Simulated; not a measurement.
**One shape, several levels: triplet GeH3F**

Wanted: a comparison of 5 runs (U-revPBE/STO-3G, UPBE/STO-3G, UPBE0/STO-3G, UBCCD(T)/STO-3G, UCCSD(T)/STO-3G) of triplet GeH3F. 

The calculation is run with an electronic-structure code.

57 further runs of the same task are left out: 8 that didn't finish, 49 set aside as unsound or not needed.

### Step 1. The molecule

GeH3F: 5 atoms, total charge 0, spin state triplet. As SMILES of the parent species, `[H][Ge]([H])([H])[F]`. The shape comes from GFN2-xTB, which is rough for such elements, and wasn't checked as a minimum. That shape belongs to the parent species and isn't relaxed for this state.

Bond lengths: Ge1–F2 1.735 Å, Ge1–H3 1.493 Å, Ge1–H4 1.492 Å, Ge1–H5 1.493 Å. Angles: F2–Ge1–H3 103.4°, F2–Ge1–H4 103.3°, F2–Ge1–H5 103.4°, H3–Ge1–H4 114.7°, H3–Ge1–H5 114.9°, H4–Ge1–H5 114.9°.

### Step 2. A single-point energy at U-revPBE/STO-3G (run 1)

Input file molecule.yaml:

```yaml
crystal:
  periodic: [false, false, false]
  atoms:
    - {symbol: Ge, position_ang: [-0.001260, 0.000720, -0.139740]}
    - {symbol: F, position_ang: [0.010260, -0.018210, 1.594920]}
    - {symbol: H, position_ang: [1.448570, 0.011740, -0.494610]}
    - {symbol: H, position_ang: [-0.731820, 1.260740, -0.465520]}
    - {symbol: H, position_ang: [-0.725750, -1.254990, -0.495050]}
basis:
  gaussian: {orbitals: STO-3G}
magnetization: {spin_polarized: true, initial_magnetization: 2}
hamiltonian: {xc: {name: revPBE}}
accuracy: high
```

Launch:

```bash
$ dft run molecule.yaml --threads 1 --pin off --max-ram 2610MiB --events-out events.jsonl --progress --plain --runs-dir runs
```

Standard output:

```text
Warning: RAYON_NUM_THREADS=1 ignored (pool sized by the plan → 1); use --threads N
Functional definition: revPBE
  name "revPBE"
  parameter kappa = 1.245
  parameter beta = 0.06672455060314922
  exchange = pbe_x(kappa = kappa, mu = beta*pi^2/3)
  correlation = pbe_c(beta = beta)
388 factors; integrals over basis functions are off by at most 4.4e-9 eV
mean field evaluation 1: about -58507.6124 eV, gradient 1.3e2 eV
mean field evaluation 2: about -58394.0319 eV, gradient 1.7e2 eV
mean field evaluation 4: about -58470.9762 eV, gradient 1.4e2 eV
mean field evaluation 8: about -58553.3465 eV, gradient 3.9e1 eV
mean field evaluation 16: about -58579.4563 eV, gradient 8.8e-3 eV
mean field evaluation 32: about -58579.4537 eV, gradient 3.3e-2 eV
mean field evaluation 64: about -58579.0990 eV, gradient 3.2e0 eV
mean field evaluation 96: about -58578.7933 eV, gradient 2.9e0 eV
mean field evaluation 128: about -58579.0895 eV, gradient 1.6e0 eV
mean field -58579.45658313 eV, -2152.7553228482 hartree, gradient 4.1e-8 eV, S^2 2.001980; 16 other end points of the search recorded, 0 dependent functions left out
reference -58579.45658512 eV, -2152.7553229214 hartree; 23, 21 occupied and 3, 5 virtual orbitals, 388 factors
Total energy: -58579.45658512 eV, -2152.7553229214 hartree
```

It took 14 s on 1 thread of Arm Neoverse V1, shared host; peak memory 0.13 GiB.

### Step 3. The energy at UPBE/STO-3G (run 2)

Input file job.yaml:

```yaml
crystal:
  periodic: [false, false, false]
  atoms:
    - {symbol: Ge, position_ang: [-0.001260, 0.000720, -0.139740]}
    - {symbol: F, position_ang: [0.010260, -0.018210, 1.594920]}
    - {symbol: H, position_ang: [1.448570, 0.011740, -0.494610]}
    - {symbol: H, position_ang: [-0.731820, 1.260740, -0.465520]}
    - {symbol: H, position_ang: [-0.725750, -1.254990, -0.495050]}
basis:
  gaussian:
    orbitals: STO-3G
magnetization:
  spin_polarized: true
  initial_magnetization: 2
hamiltonian:
  xc: {name: PBE}
accuracy: high
```

Launch:

```bash
$ dft run job.yaml --threads 1 --pin off --max-ram 2610MiB --events-out events.jsonl --progress --plain --runs-dir runs
```

Standard output, shortened:

```text
Warning: RAYON_NUM_THREADS=1 ignored (pool sized by the plan → 1); use --threads N
Functional definition: PBE
  name "PBE"
[...]
388 factors; integrals over basis functions are off by at most 4.4e-9 eV
[...]
mean field -58572.04284047 eV, -2152.4828728306 hartree, gradient 2.8e-8 eV, S^2 2.001766; 14 other end points of the search recorded, 0 dependent functions left out
reference -58572.04284207 eV, -2152.4828728896 hartree; 23, 21 occupied and 3, 5 virtual orbitals, 388 factors
Total energy: -58572.04284207 eV, -2152.4828728896 hartree
```

It took 14 s on 1 thread of Arm Neoverse V1, shared host; peak memory 0.13 GiB.

Run 3 isn't shown in full; the table further down has it.

### Step 4. A single-point energy at UBCCD(T)/STO-3G (run 4)

Input file job.yaml:

```yaml
crystal:
  periodic: [false, false, false]
  atoms:
    - symbol: Ge
      position_ang: [-0.001260, 0.000720, -0.139740]
    - symbol: F
      position_ang: [0.010260, -0.018210, 1.594920]
    - symbol: H
      position_ang: [1.448570, 0.011740, -0.494610]
    - symbol: H
      position_ang: [-0.731820, 1.260740, -0.465520]
    - symbol: H
      position_ang: [-0.725750, -1.254990, -0.495050]
basis:
  gaussian: {orbitals: STO-3G}
magnetization: {spin_polarized: true, initial_magnetization: 2}
correlation: {method: bccd_t, frozen_orbitals: {F: 1, Ge: 9, H: 0}}
accuracy: high
scf: {omitted_lower_state_checks: [cluster_reference, increment]}
```

Launch:

```bash
$ dft run job.yaml --threads 1 --pin off --max-ram 2610MiB --events-out events.jsonl --progress --plain --runs-dir runs
```

Standard output:

```text
Warning: RAYON_NUM_THREADS=1 ignored (pool sized by the plan → 1); use --threads N
[... 16 lines left out ...]
10 core orbitals not correlated: weight in the atoms' cores, before any rotation towards them, 1.000 or more for the frozen orbitals, at most 0.000 for the correlated occupied ones
[... 72 lines left out ...]
Total energy: -58539.98725175 eV, -2151.3048516732 hartree
Checks for a lower state left out: cluster_reference, increment
```

Wall time 2.4 s (1 thread of Arm Neoverse V1, shared host); peak memory 0.093 GiB.

### Step 5. The energy at UCCSD(T)/STO-3G (run 5)

Changes to job.yaml since step 4:

```diff
@@ -14,6 +14,12 @@
 basis:
-  gaussian: {orbitals: STO-3G}
-magnetization: {spin_polarized: true, initial_magnetization: 2}
-correlation: {method: bccd_t, frozen_orbitals: {F: 1, Ge: 9, H: 0}}
+  gaussian:
+    orbitals: STO-3G
+magnetization:
+  spin_polarized: true
+  initial_magnetization: 2
+correlation:
+  method: ccsd_t
+  frozen_orbitals: {F: 1, Ge: 9, H: 0}
 accuracy: high
-scf: {omitted_lower_state_checks: [cluster_reference, increment]}
+scf:
+  omitted_lower_state_checks: [cluster_reference, increment]
```

Launch:

```bash
$ dft run job.yaml --threads 1 --pin off --max-ram 2610MiB --events-out events.jsonl --progress --plain --runs-dir runs
```

Standard output:

```text
Warning: RAYON_NUM_THREADS=1 ignored (pool sized by the plan → 1); use --threads N
[... 16 lines left out ...]
10 core orbitals not correlated: weight in the atoms' cores, before any rotation towards them, 1.000 or more for the frozen orbitals, at most 0.000 for the correlated occupied ones
[... 50 lines left out ...]
Total energy: -58539.98650647 eV, -2151.3048242849 hartree
Checks for a lower state left out: cluster_reference, increment
```

Wall time 1.8 s (1 thread of Arm Neoverse V1, shared host); peak memory 0.093 GiB.

### Step 6. Overview of the runs

| run | level | frozen core orbitals | energy (Eh) | ⟨S²⟩ | wall time |
| --- | --- | --- | --- | --- | --- |
| 1 | U-revPBE/STO-3G | – | -2152.755323 | 2.002 | 14 s |
| 2 | UPBE/STO-3G | – | -2152.482873 | 2.002 | 14 s |
| 3 | UPBE0/STO-3G | – | -2152.651931 | 2.003 | 28 s |
| 4 | UBCCD(T)/STO-3G | 10 | -2151.304852 | 2.010 | 2.4 s |
| 5 | UCCSD(T)/STO-3G | 10 | -2151.304824 | 2.010 | 1.8 s |

### Step 7. What came out

| quantity | value |
| --- | --- |
| run 5: total energy | -2151.30482 Eh |
| run 5: correlation energy (10 core orbitals frozen) | -55.4 mEh |
| run 5: (T) correction | -0.62 mEh |
| run 5: ⟨S²⟩ of the reference determinant | 2.010 |
| run 5: T1 diagnostic | 0.009 |

What this shows: Totals of different functionals can't be ranked against each other. In runs 1, 2, 3, 4, 5 the basis is minimal, so the values are rough. All runs together took 61 s, the longest 28 s.
